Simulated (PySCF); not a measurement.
# MnH₂O₂: ligand-field states, spin distribution, part 2 of 2

PySCF 2.14.0. Atoms count from 0. The steps go on from the part before.

### Step 8. Ligand-field states: state-averaged CASSCF (basis x2c-TZVPall)

What the job is given:

```
{"job": {"kind": "lf", "basis": "x2c-TZVPall", "nevpt": true}, "charge": 0, "metal": "Mn", "open_shell": "d5"}
Mn     0.000000     0.000000     0.000000
O      0.000000     0.000000     1.823962
H     -0.726756     0.000000     2.442796
O     -0.000000    -0.000000    -1.823962
H      0.726756    -0.000000    -2.442796
```

Method: state-averaged CASSCF of the metal d shell, SC-NEVPT2 on the averaged canonical orbitals, state-interaction spin-orbit coupling.

Standard output:

```text
basis functions 122, electrons 43, active (5e, 5o)
stage 1: DIIS on the effective Fock matrix, level shift 0.30
cycle   1  E = -1304.0738610072  dE = -1.304e+03  max|g| = 2.363e+00
cycle   2  E = -1305.8788920340  dE = -1.805e+00  max|g| = 1.801e+00
cycle   3  E = -1307.3791675585  dE = -1.500e+00  max|g| = 1.589e+00
cycle   4  E = -1308.2003017540  dE = -8.211e-01  max|g| = 1.992e-01
cycle   5  E = -1308.2465772457  dE = -4.628e-02  max|g| = 1.143e-01
cycle   6  E = -1308.2601086020  dE = -1.353e-02  max|g| = 5.302e-02
cycle   7  E = -1308.2622744316  dE = -2.166e-03  max|g| = 2.782e-02
cycle   8  E = -1308.2633874132  dE = -1.113e-03  max|g| = 2.351e-02
cycle   9  E = -1308.2642966177  dE = -9.092e-04  max|g| = 1.685e-02
cycle  10  E = -1308.2645884849  dE = -2.919e-04  max|g| = 5.367e-03
cycle  11  E = -1308.2646447301  dE = -5.625e-05  max|g| = 3.187e-03
...
cycle  34  E = -1308.2646657991  dE = -3.485e-09  max|g| = 9.055e-05
cycle  35  E = -1308.2646658004  dE = -1.282e-09  max|g| = 7.544e-05
cycle  36  E = -1308.2646658005  dE = -1.414e-10  max|g| = 7.825e-05
cycle  37  E = -1308.2646658011  dE = -5.584e-10  max|g| = 6.969e-05
cycle  38  E = -1308.2646658008  dE =  3.276e-10  max|g| = 7.511e-05
cycle  39  E = -1308.2646658028  dE = -2.047e-09  max|g| = 6.206e-05
cycle  40  E = -1308.2646658022  dE =  6.623e-10  max|g| = 7.884e-05
stage 2: quasi-Newton rotations from the point of smallest gradient
cycle  42  E = -1308.2646658076  dE = -4.808e-09  max|g| = 1.960e-05
cycle  43  E = -1308.2646658080  dE = -3.731e-10  max|g| = 2.038e-05
cycle  44  E = -1308.2646658082  dE = -1.912e-10  max|g| = 1.960e-06
converged average energy = -1308.2646658082

 mult deg   label        CASSCF/cm-1   NEVPT2/cm-1
   6   1   6Ag                 0.0           0.0
   4   1   4Bg             26848.0       22218.5
   4   1   4Ag             26860.5       22406.3
   4   1   4Bg             26414.6       22993.6
   4   1   4Ag             26445.9       23057.4
   4   1   4Bg             28504.2       23734.3
   4   1   4Ag             27409.9       24415.9
   4   1   4Ag             28657.5       24993.0
   4   1   4Ag             30510.1       26357.1
   4   1   4Bg             29383.8       26764.2
   4   1   4Ag             29384.2       26765.3
   4   1   4Bg             32773.0       28145.5
   4   1   4Bg             31702.2       28244.1
   4   1   4Ag             33847.8       29784.4
   4   1   4Bg             34934.0       30855.5
   4   1   4Ag             35955.2       31297.1
   4   1   4Bg             37826.4       31581.2
   4   1   4Ag             39337.9       33095.2
   2   1   2Ag             39336.5       34423.5
   2   1   2Bg             39349.9       34449.1
   2   1   2Ag             39938.3       35682.8
   2   1   2Bg             39965.3       35737.6
   2   1   2Ag             40277.2       35956.9
   2   1   2Bg             40754.3       36026.6
   2   1   2Bg             41013.7       36175.2
   2   1   2Ag             40643.4       36229.7
   2   1   2Ag             41148.0       36466.3
   2   1   2Bg             44069.3       37052.8
   2   1   2Ag             44270.6       37521.9
   2   1   2Ag             45002.4       37675.7
   2   1   2Bg             44955.8       37675.9
   2   1   2Ag             45241.0       37897.8
   2   1   2Ag             41350.0       38125.7
   2   1   2Bg             41336.5       38299.4
   2   1   2Bg             41878.3       38347.1
   2   1   2Ag             41878.5       38347.2
   2   1   2Bg             47197.2       38630.5
   2   1   2Ag             47258.1       38761.6
   2   1   2Bg             45722.6       38847.0
   2   1   2Bg             45543.1       39410.4
   2   1   2Ag             46585.3       39685.3
   2   1   2Ag             46656.6       40828.3
   2   1   2Ag             46302.1       40898.1
   2   1   2Bg             46402.7       40996.2
   2   1   2Bg             46855.1       41457.6
   2   1   2Ag             49051.2       42317.1
   2   1   2Bg             49482.1       42959.2
   2   1   2Ag             49784.2       43140.0
   4   1   4Ag             50365.8       43393.0
   2   1   2Bg             49022.3       43527.7
   4   1   4Bg             50390.9       43536.0
   2   2   2F              48601.3       43612.7
   4   1   4Bg             50228.7       44054.7
   2   1   2Bg             50299.4       44329.5
   2   1   2Bg             51029.0       44914.3
   2   1   2Ag             51043.3       45046.3
   2   1   2Ag             50991.6       45051.8
   4   1   4Ag             51071.6       45364.0
   4   1   4Bg             51160.3       45632.9
   2   1   2Ag             52999.2       46479.4

spin-orbit levels / cm-1
      0.00  x2  6Ag 1.00
      0.19  x2  6Ag 1.00
      0.58  x2  6Ag 1.00
  22145.03  x2  4Bg 0.80 4Ag 0.19
  22197.37  x2  4Bg 0.94 4Ag 0.05
  22395.18  x2  4Ag 0.92 4Bg 0.05
  22453.51  x2  4Ag 0.80 4Bg 0.19
  22860.01  x2  4Bg 0.59 4Ag 0.40
  22967.76  x2  4Bg 0.71 4Ag 0.25
  23092.50  x2  4Ag 0.73 4Bg 0.25
  23192.81  x2  4Ag 0.59 4Bg 0.40
  23721.34  x2  4Bg 0.99
  23735.96  x2  4Bg 0.99
  24408.64  x2  4Ag 1.00
  24418.75  x2  4Ag 1.00
  24991.29  x2  4Ag 0.99
  24998.86  x2  4Ag 0.99
  26305.94  x2  4Ag 0.96
  26329.30  x2  4Ag 0.98
  26754.21  x2  4Bg 0.54 4Ag 0.45
  26767.04  x2  4Bg 0.54 4Ag 0.46
  26767.30  x2  4Bg 0.55 4Ag 0.45
  26771.72  x2  4Ag 0.63 4Bg 0.37
  28116.05  x2  4Bg 0.89 4Bg 0.10
  28174.44  x2  4Bg 0.96
  28229.13  x2  4Bg 0.87 4Bg 0.11
  28275.20  x2  4Bg 0.97
  29788.50  x2  4Ag 0.98
  29797.06  x2  4Ag 0.99
  30693.23  x2  4Bg 0.78 4Ag 0.21
```

Wall time 5.6 s (1 thread of Arm Neoverse V2, shared host); peak memory 0.44 GiB.

In short:

| quantity | value |
| --- | --- |
| spin-orbit constant ζ | 296 cm⁻¹ |

Powder susceptibility:

| T (K) | χT (cm³ K/mol) | μ(eff) |
| --- | --- | --- |
| 2 | 4.379 | 5.92 |
| 20 | 4.386 | 5.92 |
| 100 | 4.386 | 5.92 |
| 300 | 4.386 | 5.92 |

### Step 9. Ligand-field states: state-averaged CASSCF (avg hs)

What the job is given:

```
{"job": {"kind": "lf", "basis": {"metal": "x2c-TZVPall", "ligand": "x2c-SVPall"}, "nevpt": true, "avg": "hs"}, "charge": 0, "metal": "Mn", "open_shell": "d5"}
Mn     0.000000     0.000000     0.000000
O      0.000000     0.000000     1.823962
H     -0.726756     0.000000     2.442796
O     -0.000000    -0.000000    -1.823962
H      0.726756    -0.000000    -2.442796
```

Level: state-averaged CASSCF of the metal d shell, SC-NEVPT2 on the averaged canonical orbitals, state-interaction spin-orbit coupling.

Standard output:

```text
basis functions 86, electrons 43, active (5e, 5o)
stage 1: DIIS on the effective Fock matrix, level shift 0.30
cycle   1  E = -1304.4527187387  dE = -1.304e+03  max|g| = 2.340e+00
cycle   2  E = -1306.5504095844  dE = -2.098e+00  max|g| = 1.574e+00
cycle   3  E = -1307.9515388906  dE = -1.401e+00  max|g| = 1.139e+00
cycle   4  E = -1308.2562880012  dE = -3.047e-01  max|g| = 1.809e-01
cycle   5  E = -1308.2884095704  dE = -3.212e-02  max|g| = 9.849e-02
cycle   6  E = -1308.2993034164  dE = -1.089e-02  max|g| = 6.778e-02
cycle   7  E = -1308.3026573477  dE = -3.354e-03  max|g| = 5.664e-02
cycle   8  E = -1308.3053360617  dE = -2.679e-03  max|g| = 3.457e-02
cycle   9  E = -1308.3048853245  dE =  4.507e-04  max|g| = 3.289e-02
cycle  10  E = -1308.3036378776  dE =  1.247e-03  max|g| = 4.618e-02
cycle  11  E = -1308.2995737050  dE =  4.064e-03  max|g| = 7.175e-02
cycle  12  E = -1308.2852549294  dE =  1.432e-02  max|g| = 1.659e-01
cycle  13  E = -1308.2336138164  dE =  5.164e-02  max|g| = 3.035e-01
cycle  14  E = -1308.0808689759  dE =  1.527e-01  max|g| = 4.102e-01
cycle  15  E = -1307.6904764141  dE =  3.904e-01  max|g| = 6.578e-01
stage 2: quasi-Newton rotations from the point of smallest gradient
cycle  17  E = -1308.3063100458  dE = -1.425e-03  max|g| = 1.478e-02
cycle  18  E = -1308.3065734194  dE = -2.634e-04  max|g| = 8.362e-03
cycle  19  E = -1308.3066252471  dE = -5.183e-05  max|g| = 1.593e-03
cycle  20  E = -1308.3066336498  dE = -8.403e-06  max|g| = 1.261e-03
cycle  21  E = -1308.3066356354  dE = -1.986e-06  max|g| = 7.376e-04
cycle  22  E = -1308.3066360463  dE = -4.108e-07  max|g| = 1.527e-04
cycle  23  E = -1308.3066360914  dE = -4.510e-08  max|g| = 5.138e-05
cycle  24  E = -1308.3066360973  dE = -5.938e-09  max|g| = 2.634e-05
cycle  25  E = -1308.3066360984  dE = -1.124e-09  max|g| = 7.945e-06
converged average energy = -1308.3066360984

 mult deg   label        CASSCF/cm-1   NEVPT2/cm-1
   6   1   6Ag                 0.0           0.0
   4   1   4Bg             28138.6       23116.5
   4   1   4Ag             28190.1       23401.0
   4   1   4Ag             28032.5       23495.5
   4   1   4Bg             28014.7       23512.6
   4   1   4Bg             29584.9       24521.8
   4   1   4Ag             28853.6       24983.8
   4   1   4Ag             29895.1       25268.5
   4   1   4Ag             32249.3       26841.9
   4   1   4Bg             30432.9       27051.9
   4   1   4Ag             30433.3       27052.4
   4   1   4Bg             33424.1       28153.5
   4   1   4Bg             34473.1       28764.6
   4   1   4Ag             35708.4       30206.3
   4   1   4Bg             36412.4       31076.3
   4   1   4Ag             37322.2       31707.2
   4   1   4Bg             39212.4       32730.9
   4   1   4Ag             40388.9       33913.6
   2   2   2I              41130.8       35377.0
   2   1   2Ag             41766.0       36632.4
   2   1   2Bg             41781.7       36681.7
   2   1   2Bg             42580.9       36889.6
   2   1   2Ag             42114.3       36890.7
   2   1   2Bg             42439.6       36945.0
   2   1   2Ag             42706.8       36979.9
   2   1   2Ag             42403.7       37127.2
   2   1   2Bg             46309.0       37811.6
   2   1   2Ag             46503.6       38311.9
   2   1   2Ag             47487.4       38590.7
   2   1   2Ag             43596.1       38642.6
   2   1   2Bg             43596.1       38643.2
   2   1   2Bg             47046.1       38945.3
   2   1   2Ag             43150.5       39006.6
   2   1   2Bg             43148.8       39016.3
   2   1   2Ag             47073.7       39033.3
   2   1   2Bg             48025.1       39617.7
   2   1   2Bg             47849.4       39911.6
   2   1   2Ag             48363.9       40102.3
   2   1   2Ag             49280.7       40813.7
   2   1   2Bg             48861.3       40912.2
   2   1   2Bg             49176.6       41022.4
   2   1   2Ag             48750.6       41094.3
   2   1   2Bg             49380.4       41652.9
   2   1   2Ag             49166.7       41735.9
   2   1   2Ag             51370.3       43052.2
   2   1   2Bg             51002.5       43755.8
   2   1   2Bg             51243.9       43813.3
   4   1   4Bg             51593.4       43873.0
   4   1   4Ag             51604.3       43877.7
   2   1   2Ag             51044.9       43959.4
   2   1   2Ag             51993.7       44177.6
   2   1   2Bg             51479.0       44447.5
   4   1   4Bg             52474.9       44765.0
   2   1   2Bg             52302.5       44864.1
   2   1   2Ag             53095.9       45639.6
   4   1   4Ag             52953.8       45689.6
   4   1   4Bg             53115.0       45888.0
   2   1   2Ag             53147.8       45997.5
   2   1   2Bg             53140.3       46018.6
   2   1   2Ag             55129.6       47231.6

spin-orbit levels / cm-1
      0.00  x2  6Ag 1.00
      0.16  x2  6Ag 1.00
      0.45  x2  6Ag 1.00
  23034.34  x2  4Bg 0.82 4Ag 0.16
  23097.86  x2  4Bg 0.95
  23332.80  x2  4Bg 0.40 4Ag 0.39 4Ag 0.19
  23397.33  x2  4Ag 0.52 4Bg 0.29 4Ag 0.12
  23421.89  x2  4Ag 0.62 4Ag 0.20 4Bg 0.12
  23490.39  x2  4Ag 0.53 4Ag 0.31 4Bg 0.09
  23571.48  x2  4Bg 0.56 4Ag 0.26 4Ag 0.15
  23653.72  x2  4Bg 0.53 4Ag 0.46
  24503.31  x2  4Bg 0.98
  24520.02  x2  4Bg 0.99
  24975.59  x2  4Ag 0.99
  24985.96  x2  4Ag 0.99
  25269.31  x2  4Ag 0.98
  25276.58  x2  4Ag 0.98
  26780.45  x2  4Ag 0.95
  26804.70  x2  4Ag 0.97
  27041.12  x2  4Bg 0.52 4Ag 0.48
  27054.63  x2  4Ag 0.51 4Bg 0.49
  27055.10  x2  4Bg 0.55 4Ag 0.45
  27059.57  x2  4Ag 0.57 4Bg 0.43
  28132.93  x2  4Bg 0.98
  28204.17  x2  4Bg 0.95 4Ag 0.03
  28740.93  x2  4Bg 0.98
  28791.24  x2  4Bg 0.97
  30210.57  x2  4Ag 0.98
  30220.32  x2  4Ag 0.99
  30970.59  x2  4Bg 0.87 4Ag 0.12
```

Run time: 3.4 s. Hardware: 1 thread of Arm Neoverse V2, shared host; peak memory 0.44 GiB.

In short:

| quantity | value |
| --- | --- |
| spin-orbit constant ζ | 307 cm⁻¹ |

Powder susceptibility:

| T (K) | χT (cm³ K/mol) | μ(eff) |
| --- | --- | --- |
| 2 | 4.381 | 5.92 |
| 20 | 4.386 | 5.92 |
| 100 | 4.386 | 5.92 |
| 300 | 4.386 | 5.92 |

### Step 10. Ligand field across the series

From the NEVPT2 states (cm⁻¹; the spread is that of the fitted one-electron ligand-field levels):

| step | setting | ground state | next state | orbital spread | Racah B | ζ | μ(eff), 300 K |
| --- | --- | --- | --- | --- | --- | --- | --- |
| 3 | as given | 6Ag | 4G at 22321 | 7786 | 834 | 296 | 5.92 |
| 8 | basis x2c-TZVPall | 6Ag | 4Bg at 22218 | 7853 | 830 | 296 | 5.92 |
| 9 | avg hs | 6Ag | 4Bg at 23116 | 7503 | 841 | 307 | 5.92 |

### Step 11. Results

The summary covers parts 1 to 2.

| quantity | value |
| --- | --- |
| point group | C2h |
| rotational constants (main isotopes) | 528.82, 4.26, 4.23 GHz |
| spin-orbit constant ζ (step 3, state-averaged CASSCF) | 296 cm⁻¹ |
| ground multiplicity, μ(eff) at 300 K (step 3, 2 donors at 1.82 Å) | 6, 5.92 μB |
| ground multiplicity, μ(eff) at 300 K (step 8, 2 donors at 1.82 Å) | 6, 5.92 μB |
| ground multiplicity, μ(eff) at 300 K (step 9, 2 donors at 1.82 Å) | 6, 5.92 μB |

**Reading.** The optimisation took 4 steps and gained 0.148 eV; among the close pairs (by a distance rule), Mn0–O3 changed most, from 1.911 to 1.824 Å. No frequency check was run at this level, so the end point may be a saddle. In step 3, χT goes from 4.38 at 2 K to 4.39 cm³ K/mol at 300 K: nearly flat, so one level governs the whole range.
